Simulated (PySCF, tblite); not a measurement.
# C6H10AsN: infrared bands, NMR shifts, spin-spin couplings, electronic excitations and core binding energies in gas and solvents, part 4 of 4

tblite 0.8.0 and PySCF 2.14.0. Atoms count from 0. The steps go on from the part before.

### 15 Summary of results

The summary covers parts 1 to 4.

```
                                                                  quantity                                                                value
                                 strongest single infrared mode (GFN2-xTB)                                                1868 cm⁻¹, 764 km/mol
                                              zero-point energy (GFN2-xTB)                                                        90.0 kcal/mol
                                                               point group                                                                   C1
                                      rotational constants (main isotopes)                                                 2.71, 0.86, 0.68 GHz
                                    ¹³C shifts against TMS (PBE0/pcSseg-1)                              124.4, 39.5, 36.2, 34.8, 27.0, 24.3 ppm
                                     ¹H shifts against TMS (PBE0/pcSseg-1)       3.51, 2.56, 2.51, 2.44, 2.25, 1.95, 1.85, 1.52, 1.40, 0.84 ppm
                                    ¹⁵N shifts against NH3 (PBE0/pcSseg-1)                                                            303.7 ppm
                                  ⁷⁵As shifts against AsH3 (PBE0/pcSseg-1)                                                              458 ppm
potential on the surface of density 0.002 e/bohr³, 1st and 99th percentile                                                   -1.79 V and 1.19 V
                      largest coupling of the table (B3LYP/pcSseg-1+pcJ-1)                                             ¹J(C,H) C6–H15, 145.4 Hz
                                      lowest singlet (CAM-B3LYP/def2-SVPD)                                          6.12 eV (202 nm), f = 0.092
                                  brightest single state of those computed                                          state 3, 7.07 eV, f = 0.117
                                                            lowest triplet                                                              5.09 eV
                                         vertical ionisation energy (ΔSCF)                                                              9.33 eV
                                          C1s binding energies, SCAN/pcX-2  C2 292.14, C1 292.11, C5 290.88, C4 290.85, C3 290.81, C6 290.55 eV
                                          N1s binding energies, SCAN/pcX-2                                                         N0 404.85 eV
                             range of the shift of N0 (PBE0/pcSseg-1 runs)                                                   283.2 to 303.7 ppm
                                               range of the lowest singlet                                                      6.12 to 6.12 eV
```

Over 110 steps the energy fell by 0.989 eV; of the close pairs, C4–C5 changed most, 1.465 to 1.523 Å (GFN2-xTB). All 48 modes are real, so the xTB geometry is a minimum. The strongest single mode, at 1868 cm⁻¹, moves mainly H17. GFN2-xTB is a fitted tight-binding method: band positions and strengths are rough. Its intensities can rank the bands wrongly. The start of the PBE0/def2-SVP relaxation was shaken at random by about 0.01 Å, so part of the energy gained, and of the first lengths quoted, undoes that. The optimisation took 8 steps and gained 0.302 eV; among the close pairs (by a distance rule), C2–C3 changed most, from 1.584 to 1.530 Å (PBE0/def2-SVP). No frequency check was run at this level, so the end point may be a saddle. At PBE0/pcSseg-1: Shielding is most anisotropic at N0 (span 508 ppm, paramagnetic term -377 ppm). Couplings across rotatable bonds belong to this one conformer; where others are populated, the observed values are averages. The first singlet state (HOMO→LUMO+1 0.89) lies at 6.12 eV and is bright; of the 10 states computed, the strongest absorption comes from states 1 to 2 together at 6.12 eV. The lowest triplet lies 1.03 eV below the lowest singlet (triplets in Tamm-Dancoff, singlets in full TDDFT). Each shift counts from a reference computed in the same medium, and that reference moves with the solvent too, so shifts and shieldings show the solvent's effect differently. The continuum holds electrostatics alone: no hydrogen bonds to the solvent, and the gas-phase geometry is kept. Spin-orbit coupling is left out, which matters for shieldings and couplings at and beside the heavy atoms. These values are for one conformer; the search (at its own cheap level) found 2 more, at 0.17, 0.45 kcal/mol, and measured spectra average over such forms.

Run times, on one thread of Arm Neoverse V2: PBE0/pcSseg-1 NMR shielding in PySCF (3 runs), 32 to 43 s each; CAM-B3LYP/pcSseg-1 NMR shielding in PySCF, 44 s; TDDFT CAM-B3LYP/def2-SVPD in PySCF (2 runs), 69 s to 2.8 min each. The times give a sense of scale, and aren't a controlled comparison. The hosts were shared with other jobs.
